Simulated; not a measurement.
# Ga3Pt2: the cost of one run

Program: an electronic-structure code. Level of theory: DFT PBE, scalar-relativistic, plane waves, PAW. These are calculated values, not measurements.

## 1. The structure to begin with

The structure is trigonal, space group P-3m1 (No. 164). Conventional cell: a = 4.220 Å, b = 4.220 Å, c = 5.170 Å, α = 90.00°, β = 90.00°, γ = 120.00°. Ga (site symmetry -3m) has 6 Pt at 2.57 Å as nearest neighbours. Ga (site symmetry 3m) has 5 Pt at 2.45 to 2.72 Å and 3 Ga at 2.80 Å as nearest neighbours. Pt (site symmetry 3m) has 8 Ga at 2.45 to 2.72 Å as nearest neighbours.

Coordinates:

```xyz
5
Lattice="4.2200 0.0000 0.0000 -2.1100 3.6546 0.0000 0.0000 0.0000 5.1700" Properties=species:S:1:pos:R:3 pbc="T T T"
Ga    0.0000    0.0000    0.0000
Ga    0.0000    2.4364    3.2726
Ga    2.1100    1.2182    1.8974
Pt    0.0000    2.4364    0.8272
Pt    2.1100    1.2182    4.3428
```

(A quick probe on a coarse mesh, which set the mesh and smearing, is not shown.)

## 3. Coarse relaxation

input.yaml

```yaml
crystal:
  lattice:
    - [4.2200012107, 0.0, 0.0]
    - [-2.1100006054, 3.6546282525, 0.0]
    - [0.0, 0.0, 5.17]
  atoms:
    - { symbol: Ga, position: [0.0, 0.0, 0.0] }
    - { symbol: Ga, position: [0.3333333333, 0.6666666667, 0.633] }
    - { symbol: Ga, position: [0.6666666667, 0.3333333333, 0.367] }
    - { symbol: Pt, position: [0.3333333333, 0.6666666667, 0.16] }
    - { symbol: Pt, position: [0.6666666667, 0.3333333333, 0.84] }
basis:
  ecutwfc: 420
kpoints:
  mp_grid: { grid: [6, 6, 4] }
hamiltonian:
  xc: pbe
scf:
  occupations: { method: gaussian, width: 0.1 }
  lower_state_search: "off"
output:
  forces: true
  stress: true
  eigenvalues: true
relax:
  adjacent_minimum: "off"
  f_tol: 0.04
  max_steps: 70
  cell: { stress_tol: 0.4 }
```

The run is started by

```
$ dft run input.yaml --threads 1 --pin off --max-ram 2560MiB --backend cpu --events-out ev --progress --plain --runs-dir out
```

Q: Estimate wall time and peak memory on 1 thread of Intel Xeon 6975P-C (Granite Rapids), shared host.

About 23 s, with a peak of 0.43 GiB.
